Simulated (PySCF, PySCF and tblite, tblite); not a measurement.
**C5H7FO3: a path driven as a shift of bonds, and NMR exchange**

Aim: the barrier and rate of a shift of bonds in C5H7FO3 (`O=C(O)[C@]1(F)CCCO1`), and what it does to NMR lines.

Computed with tblite 0.8.0 (tight binding) and PySCF 2.14.0 (DFT, with response routines of our own); each step states its level. Atoms count from 0 throughout.

## 1. The starting structure

16 atoms, charge 0, multiplicity 1; geometry from: force field or distance geometry start.

Bonds of the start (Å): C1–C3 1.54, C1–O2 1.37, C3–C5 1.53, C3–F4 1.38, C3–O8 1.42, C5–C6 1.51, C5–H10 1.10, C5–H11 1.10, C6–C7 1.51, C6–H12 1.08, C6–H13 1.09, C7–H14 1.10, C7–H15 1.09, C7–O8 1.42, O0–C1 1.21, O2–H9 0.97.

## 2. GFN2-xTB relaxation, start minimum

Job settings and geometry (Å):

```
{"job": {"xc": "GFN2-xTB", "basis": "xTB", "kind": "relax"}, "charge": 0, "multiplicity": 1}
O      1.756000     1.365700    -1.161700
C      1.659600     0.723700    -0.137200
O      2.796900     0.187100     0.417500
C      0.380000     0.367400     0.639200
F      0.580200     0.372600     2.003900
C     -0.114500    -1.024600     0.242700
C     -1.116100    -0.705300    -0.834900
C     -1.720600     0.577900    -0.308100
O     -0.684300     1.269800     0.381100
H      3.504600     0.524200    -0.154900
H     -0.607500    -1.510500     1.093700
H      0.678800    -1.696300    -0.102500
H     -0.607800    -0.521700    -1.771400
H     -1.850000    -1.500600    -0.991000
H     -2.532800     0.376400     0.406100
H     -2.130000     1.203300    -1.100000
```

On the command line:

```
> OMP_NUM_THREADS=1 python ens_run.py task.json out
```

This one command runs the whole study; its stages follow in the order run.

Output:

```text
step      E/eV     max force
  0    -849.35348    1.661
  1    -849.44325    1.391
  2    -849.46642    1.232
  3    -849.49376    0.556
  4    -849.52732    0.408
  5    -849.53450    0.276
  6    -849.54059    0.142
  7    -849.54312    0.119
  8    -849.54481    0.134
  9    -849.54587    0.110
 10    -849.54679    0.069
 11    -849.54738    0.048
 12    -849.54777    0.050
 13    -849.54808    0.054
 14    -849.54842    0.048
 15    -849.54882    0.058
 16    -849.54932    0.060
 17    -849.54999    0.063
 18    -849.55087    0.073
 19    -849.55194    0.091
 20    -849.55311    0.094
 21    -849.55436    0.087
 22    -849.55583    0.098
 23    -849.55769    0.115
 24    -849.55988    0.122
 25    -849.56212    0.114
 26    -849.56419    0.101
 27    -849.56614    0.097
 28    -849.56822    0.112
 29    -849.57040    0.108
 30    -849.57199    0.193
 31    -849.57302    0.309
 32    -849.57516    0.103
 33    -849.57735    0.091
 34    -849.57928    0.137
 35    -849.58058    0.087
 36    -849.58156    0.073
 37    -849.58251    0.076
 38    -849.58356    0.077
 39    -849.58482    0.078
 40    -849.58616    0.065
 41    -849.58687    0.064
 42    -849.58757    0.070
 43    -849.58835    0.069
 44    -849.58907    0.072
 45    -849.58960    0.077
 46    -849.58996    0.049
 47    -849.59037    0.053
 48    -849.59093    0.062
 49    -849.59156    0.074
 50    -849.59212    0.065
 51    -849.59260    0.071
 52    -849.59312    0.067
 53    -849.59368    0.056
 54    -849.59412    0.045
 55    -849.59436    0.035
 56    -849.59452    0.030
 57    -849.59471    0.040
 58    -849.59496    0.047
 59    -849.59523    0.039
 60    -849.59547    0.038
 61    -849.59568    0.037
 62    -849.59593    0.042
 63    -849.59635    0.049
 64    -849.59692    0.060
 65    -849.59751    0.105
 66    -849.59801    0.059
 67    -849.59839    0.069
 68    -849.59871    0.046
 69    -849.59895    0.054
 70    -849.59925    0.057
 71    -849.59967    0.057
 72    -849.59991    0.045
 73    -849.60025    0.035
 74    -849.60054    0.039
 75    -849.60082    0.045
 76    -849.60101    0.051
 77    -849.60078    0.195
 78    -849.60134    0.044
 79    -849.60150    0.037
 80    -849.60214    0.147
 81    -849.60236    0.064
 82    -849.60262    0.046
 83    -849.60338    0.146
 84    -849.60398    0.106
 85    -849.60482    0.120
 86    -849.60331    0.481
 87    -849.60578    0.194
 88    -849.60636    0.157
 89    -849.60746    0.097
 90    -849.60820    0.233
 91    -849.60901    0.119
 92    -849.61034    0.043
 93    -849.61151    0.229
 94    -849.61234    0.099
 95    -849.61380    0.142
 96    -849.61528    0.077
 97    -849.61513    0.299
 98    -849.61673    0.053
 99    -849.61725    0.050
100    -849.61803    0.101
101    -849.61858    0.106
102    -849.61950    0.071
103    -849.62051    0.156
104    -849.62105    0.056
105    -849.62142    0.074
106    -849.62195    0.090
107    -849.62225    0.084
108    -849.62281    0.089
109    -849.62323    0.081
110    -849.62359    0.118
111    -849.62394    0.071
112    -849.62433    0.041
113    -849.62481    0.036
114    -849.62516    0.047
115    -849.62561    0.054
116    -849.62600    0.051
117    -849.62618    0.130
118    -849.62677    0.050
119    -849.62718    0.051
120    -849.62760    0.056
121    -849.62781    0.043
122    -849.62805    0.046
123    -849.62843    0.046
124    -849.62859    0.070
125    -849.62887    0.040
126    -849.62925    0.080
127    -849.62949    0.117
128    -849.62966    0.061
129    -849.62992    0.105
130    -849.63025    0.083
131    -849.63049    0.068
132    -849.63063    0.061
133    -849.63080    0.059
134    -849.63100    0.065
135    -849.63129    0.068
136    -849.63161    0.069
137    -849.63189    0.081
138    -849.63208    0.071
139    -849.63220    0.074
140    -849.63238    0.063
141    -849.63264    0.062
142    -849.63289    0.059
143    -849.63328    0.061
144    -849.63370    0.061
145    -849.63428    0.066
146    -849.63470    0.057
147    -849.63500    0.069
148    -849.63530    0.065
149    -849.63523    0.186
150    -849.63568    0.032
151    -849.63578    0.021
152    -849.63589    0.023
153    -849.63593    0.025
154    -849.63598    0.017
155    -849.63602    0.010
156    -849.63604    0.011
157    -849.63606    0.008
158    -849.63607    0.005
159    -849.63607    0.005
160    -849.63607    0.003
161    -849.63607    0.002
```

Relaxing gained 0.283 eV and moved the atoms by 0.72 Å on average (rms).

## 3. Relaxed scan, to the middle

Job settings and geometry (Å):

```
{"job": {"xc": "GFN2-xTB", "basis": "xTB", "coordinate": [["d", [9, 2], 1], ["d", [9, 0], -1]], "kind": "drive"}, "charge": 0, "multiplicity": 1}
O      2.412930    -0.105896    -0.966107
C      1.900076     0.435862    -0.026529
O      2.470880     1.375158     0.700789
C      0.465726     0.132886     0.446865
F      0.493999     0.045855     1.840156
C     -0.130040    -1.165346    -0.121760
C     -1.409226    -0.692231    -0.821470
C     -1.646776     0.673284    -0.174383
O     -0.339811     1.184995     0.071570
H      3.363518     1.580413     0.374828
H     -0.341110    -1.843757     0.703622
H      0.574576    -1.635060    -0.804680
H     -1.234280    -0.572683    -1.890214
H     -2.244978    -1.370108    -0.669979
H     -2.186479     0.574650     0.775250
H     -2.156603     1.390923    -0.815412
```

Output:

```text
point  coordinate     E/eV
  0     -1.247     -849.61134
  1     -1.112     -849.53975
  2     -0.976     -849.41900
  3     -0.839     -849.25012
  4     -0.700     -849.03302
  5     -0.553     -848.77230
  6     -0.393     -848.48363
  7     -0.209     -848.21776
  8     -0.004     -848.09242
```

The highest point is number 8, 35.0 kcal/mol above the first.

## 4. Relaxed scan, from the middle, back

Job settings and geometry (Å):

```
{"job": {"xc": "GFN2-xTB", "basis": "xTB", "coordinate": [["d", [9, 2], 1], ["d", [9, 0], -1]], "kind": "drive"}, "charge": 0, "multiplicity": 1}
O      2.469600     0.099610    -0.790101
C      1.841814     0.572632     0.196491
O      2.543383     1.404626     0.822755
C      0.415351     0.196344     0.529032
F      0.335934     0.055418     1.915196
C     -0.074159    -1.107401    -0.128180
C     -1.369044    -0.685131    -0.833768
C     -1.683683     0.659727    -0.174760
O     -0.407699     1.220853     0.125621
H      3.299561     0.973867    -0.196101
H     -0.251771    -1.845687     0.652074
H      0.674943    -1.487452    -0.819181
H     -1.192818    -0.546216    -1.899729
H     -2.171785    -1.404512    -0.695864
H     -2.251074     0.525229     0.753847
H     -2.197621     1.368598    -0.822148
```

Output:

```text
point  coordinate     E/eV
  0     -0.217     -848.22696
  1     -0.402     -848.49914
  2     -0.563     -848.79138
  3     -0.710     -849.05208
  4     -0.851     -849.26631
  5     -0.990     -849.43369
  6     -1.128     -849.55031
  7     -1.265     -849.61709
```

## 5. Relaxed scan, from the middle, on

job is that of step 4.

Output:

```text
point  coordinate     E/eV
  0      0.202     -848.18775
  1      0.392     -848.44626
  2      0.556     -848.73475
  3      0.706     -849.01665
  4      0.847     -849.23157
  5      0.987     -849.39709
  6      1.126     -849.51279
  7      1.264     -849.57678
```

## 6. Nudged elastic band, leg 1

Job settings and geometry (Å):

```
{"job": {"xc": "GFN2-xTB", "basis": "xTB", "kind": "neb"}, "charge": 0, "multiplicity": 1}
O      2.408737    -0.108998    -0.970962
C      1.899442     0.427575    -0.026481
O      2.474436     1.359893     0.706293
C      0.465225     0.125561     0.447748
F      0.497292     0.024817     1.840078
C     -0.136960    -1.164868    -0.131766
C     -1.414561    -0.679658    -0.825979
C     -1.646383     0.680119    -0.164872
O     -0.337319     1.184422     0.085251
H      3.367250     1.564374     0.380326
H     -0.350514    -1.849179     0.688056
H      0.564831    -1.632264    -0.819210
H     -1.239412    -0.549910    -1.893492
H     -2.253231    -1.355415    -0.681061
H     -2.185721     0.573591     0.784134
H     -2.154155     1.406147    -0.798143
```

Output:

```text
image   E - E0 / eV
  0       0.0000
  1       0.1812
  2       1.5432
  3       0.2275
  4       0.0603
  5       0.0461
  6       0.0417
```

The highest point is number 2, 35.6 kcal/mol above the first.

## 7. Saddle search, leg 1

Job settings and geometry (Å):

```
{"job": {"xc": "GFN2-xTB", "basis": "xTB", "kind": "saddle"}, "charge": 0, "multiplicity": 1}
O      2.437979     0.205864    -0.780022
C      1.844464     0.580078     0.269958
O      2.588785     1.299682     0.978114
C      0.418094     0.204914     0.607471
F      0.360568     0.075168     1.995129
C     -0.079367    -1.108456    -0.028513
C     -1.365897    -0.687537    -0.749313
C     -1.689122     0.656403    -0.094551
O     -0.415935     1.223234     0.209391
H      3.314310     0.962640    -0.107643
H     -0.269153    -1.826982     0.768014
H      0.664765    -1.514967    -0.709405
H     -1.173512    -0.545608    -1.812222
H     -2.170347    -1.407937    -0.626782
H     -2.263319     0.525221     0.830482
H     -2.202314     1.358283    -0.750109
```

Output:

```text
step      E/eV     max force
  0    -848.09290   0.0468
  1    -848.09507   0.3020
  2    -848.09527   0.0926
  3    -848.09425   0.0304
  4    -848.09530   0.0359
  5    -848.09588   0.0422
  6    -848.09626   0.0323
  7    -848.09665   0.0625
  8    -848.09645   0.0194
  9    -848.09667   0.0249
 10    -848.09687   0.0304
 11    -848.09707   0.0228
 12    -848.09728   0.0414
 13    -848.09747   0.0534
 14    -848.09763   0.0423
 15    -848.09772   0.0923
 16    -848.09773   0.0220
 17    -848.09782   0.0315
 18    -848.09790   0.0396
 19    -848.09796   0.0408
 20    -848.09802   0.0294
 21    -848.09808   0.0294
 22    -848.09811   0.0159
 23    -848.09812   0.0345
 24    -848.09813   0.0017
lowest wavenumbers (cm-1): -1769.8 15.5 46.0 158.7 195.2 224.2
```

Point group C1; 1 imaginary mode, 1770i cm⁻¹, carried by H9. Steps downhill from it reached both ends.

## 8. DFT refinement, start: PBE0-D3(BJ)/def2-SVP

Job settings and geometry (Å):

```
{"job": {"xc": "PBE0", "basis": "def2-SVP", "kind": "refine"}, "charge": 0, "multiplicity": 1}
O      2.412930    -0.105896    -0.966107
C      1.900076     0.435862    -0.026529
O      2.470880     1.375158     0.700789
C      0.465726     0.132886     0.446865
F      0.493999     0.045855     1.840156
C     -0.130040    -1.165346    -0.121760
C     -1.409226    -0.692231    -0.821470
C     -1.646776     0.673284    -0.174383
O     -0.339811     1.184995     0.071570
H      3.363518     1.580413     0.374828
H     -0.341110    -1.843757     0.703622
H      0.574576    -1.635060    -0.804680
H     -1.234280    -0.572683    -1.890214
H     -2.244978    -1.370108    -0.669979
H     -2.186479     0.574650     0.775250
H     -2.156603     1.390923    -0.815412
```

Output:

```text
step      E/eV     max force
  0    -14131.97209   0.6986
  1    -14132.01041   0.2764
  2    -14132.01225   0.1567
  3    -14132.01427   0.0938
  4    -14132.01399   0.5921
  5    -14132.01581   0.1409
  6    -14132.01304   0.2470
  7    -14132.01640   0.1935
  8    -14132.01786   0.0996
  9    -14132.01846   0.2076
 10    -14132.01901   0.0837
 11    -14132.01968   0.1532
 12    -14132.01998   0.0284
 13    -14132.02013   0.0635
 14    -14132.02025   0.0619
 15    -14132.02036   0.0604
 16    -14132.02057   0.0583
 17    -14132.02051   0.1426
 18    -14132.02016   0.1980
 19    -14132.02070   0.0154
 20    -14132.02073   0.0157
 21    -14132.02072   0.0331
 22    -14132.02075   0.0076
```

Run time: 7 min. Hardware: 1 thread of Arm Neoverse V1, shared host; peak memory 0.65 GiB.

Relaxing gained 0.049 eV and moved the atoms by 0.25 Å on average (rms).

DFT refinement, saddle of leg 1: PBE0-D3(BJ)/def2-SVP:

Job settings and geometry (Å):

```
{"job": {"xc": "PBE0", "basis": "def2-SVP", "kind": "refine"}, "charge": 0, "multiplicity": 1}
O      2.252718     0.481000    -0.920762
C      1.824112     0.582447     0.262601
O      2.718771     1.009297     1.032374
C      0.408534     0.224694     0.644806
F      0.350582     0.122381     2.030105
C     -0.079982    -1.106364     0.030856
C     -1.322569    -0.689306    -0.762698
C     -1.687568     0.645444    -0.114018
O     -0.431936     1.230082     0.225213
H      3.272828     0.952752    -0.191761
H     -0.323363    -1.787955     0.845198
H      0.686344    -1.554644    -0.597010
H     -1.066164    -0.534939    -1.810356
H     -2.126579    -1.417033    -0.692810
H     -2.281420     0.498239     0.796021
H     -2.194307     1.343905    -0.777759
```

Output:

```text
step      E/eV     max force
  0    -14130.44180   1.1829
  1    -14130.51644   0.1700
  2    -14130.51953   0.1607
  3    -14130.51661   0.6753
  4    -14130.52031   0.0613
  5    -14130.52097   0.0558
  6    -14130.52163   0.2912
  7    -14130.52169   0.0666
  8    -14130.52227   0.0740
  9    -14130.52302   0.0499
 10    -14130.52380   0.1239
 11    -14130.52371   0.0810
 12    -14130.52452   0.0186
 13    -14130.52553   0.0175
 14    -14130.52692   0.0262
 15    -14130.52830   0.0320
 16    -14130.52959   0.0426
 17    -14130.53065   0.0907
 18    -14130.53020   0.0430
 19    -14130.53074   0.0271
 20    -14130.53141   0.0296
 21    -14130.53202   0.0475
 22    -14130.53254   0.0646
 23    -14130.53293   0.0876
 24    -14130.53332   0.1066
```

Wall time 7.5 min (1 thread of Arm Neoverse V1, shared host); peak memory 0.65 GiB.

Why it failed: The run ended before it met its thresholds. Numbers from the part that failed are no properties of the molecule.

## 9. Shieldings, start: PBE0/pcSseg-1

Job settings and geometry (Å):

```
{"job": {"kind": "nmr", "xc": "PBE0", "basis": "pcSseg-1", "pop": false}, "charge": 0, "multiplicity": 1}
O      2.412930    -0.105896    -0.966107
C      1.900076     0.435862    -0.026529
O      2.470880     1.375158     0.700789
C      0.465726     0.132886     0.446865
F      0.493999     0.045855     1.840156
C     -0.130040    -1.165346    -0.121760
C     -1.409226    -0.692231    -0.821470
C     -1.646776     0.673284    -0.174383
O     -0.339811     1.184995     0.071570
H      3.363518     1.580413     0.374828
H     -0.341110    -1.843757     0.703622
H      0.574576    -1.635060    -0.804680
H     -1.234280    -0.572683    -1.890214
H     -2.244978    -1.370108    -0.669979
H     -2.186479     0.574650     0.775250
H     -2.156603     1.390923    -0.815412
```

Output:

```text
coarse grid: 14120 points
cycle   1  E = -519.3418482480  dE =  1.640e+00  |g| = 1.138e+00  |ddm| = 3.607e+00
cycle   2  E = -518.9130505624  dE =  4.288e-01  |g| = 1.941e+00  |ddm| = 1.999e+00
cycle   3  E = -519.5558170676  dE = -6.428e-01  |g| = 3.015e-01  |ddm| = 1.426e+00
cycle   4  E = -519.5708335441  dE = -1.502e-02  |g| = 1.097e-01  |ddm| = 2.584e-01
cycle   5  E = -519.5727732195  dE = -1.940e-03  |g| = 2.370e-02  |ddm| = 7.523e-02
cycle   6  E = -519.5728919362  dE = -1.187e-04  |g| = 6.104e-03  |ddm| = 2.280e-02
cycle   7  E = -519.5728993133  dE = -7.377e-06  |g| = 1.391e-03  |ddm| = 5.130e-03
final grid: 138872 points
cycle   8  E = -519.6645881316  dE = -2.923e-05  |g| = 1.549e-02  |ddm| = 2.896e-02
cycle   9  E = -519.6645244419  dE =  6.369e-05  |g| = 2.452e-02  |ddm| = 2.437e-02
cycle  10  E = -519.6646305228  dE = -1.061e-04  |g| = 2.672e-03  |ddm| = 1.550e-02
cycle  11  E = -519.6646318427  dE = -1.320e-06  |g| = 4.640e-04  |ddm| = 1.894e-03
cycle  12  E = -519.6646318734  dE = -3.066e-08  |g| = 2.074e-04  |ddm| = 4.564e-04
cycle  13  E = -519.6646318822  dE = -8.817e-09  |g| = 3.137e-05  |ddm| = 1.667e-04
cycle  14  E = -519.6646318824  dE = -1.289e-10  |g| = 1.638e-05  |ddm| = 2.808e-05
converged SCF energy = -519.6646318824

GIAO shielding tensors (ppm)
atom      isotropic    diamagn.    paramagn.     s11        s22        s33       span
  0 O      -85.222     402.092    -487.314   -300.001   -229.706    274.041    574.042
  1 C       15.535     249.074    -233.538    -85.345     55.112     76.840    162.186
  2 O      135.591     387.984    -252.393    -14.035    180.865    239.944    253.979
  3 C       62.740     242.563    -179.823     32.502     72.664     83.054     50.552
  4 F      292.179     475.837    -183.657    208.834    302.600    365.103    156.269
  5 C      148.233     250.967    -102.734    119.713    146.350    178.636     58.923
  6 C      157.610     250.242     -92.632    128.915    168.602    175.313     46.398
  7 C      112.192     245.341    -133.149     62.277    108.558    165.742    103.464
  8 O      202.828     398.317    -195.489    142.322    186.453    279.710    137.388
  9 H       25.240      27.979      -2.738     19.824     21.959     33.938     14.114
 10 H       29.453      30.773      -1.320     24.847     28.362     35.149     10.302
 11 H       28.351      31.014      -2.664     24.159     27.215     33.678      9.519
 12 H       29.701      30.440      -0.739     24.836     27.568     36.700     11.864
 13 H       29.792      29.334       0.458     25.621     26.744     37.012     11.391
 14 H       27.393      29.403      -2.010     22.387     26.170     33.624     11.236
 15 H       27.320      28.713      -1.394     22.733     25.976     33.250     10.517
```

It took 24 s on 1 thread of Arm Neoverse V1, shared host; peak memory 0.86 GiB.

In short: HOMO -8.19 eV, LUMO -0.18 eV; dipole 1.48 D.

(Continued in part 2 of 2.)
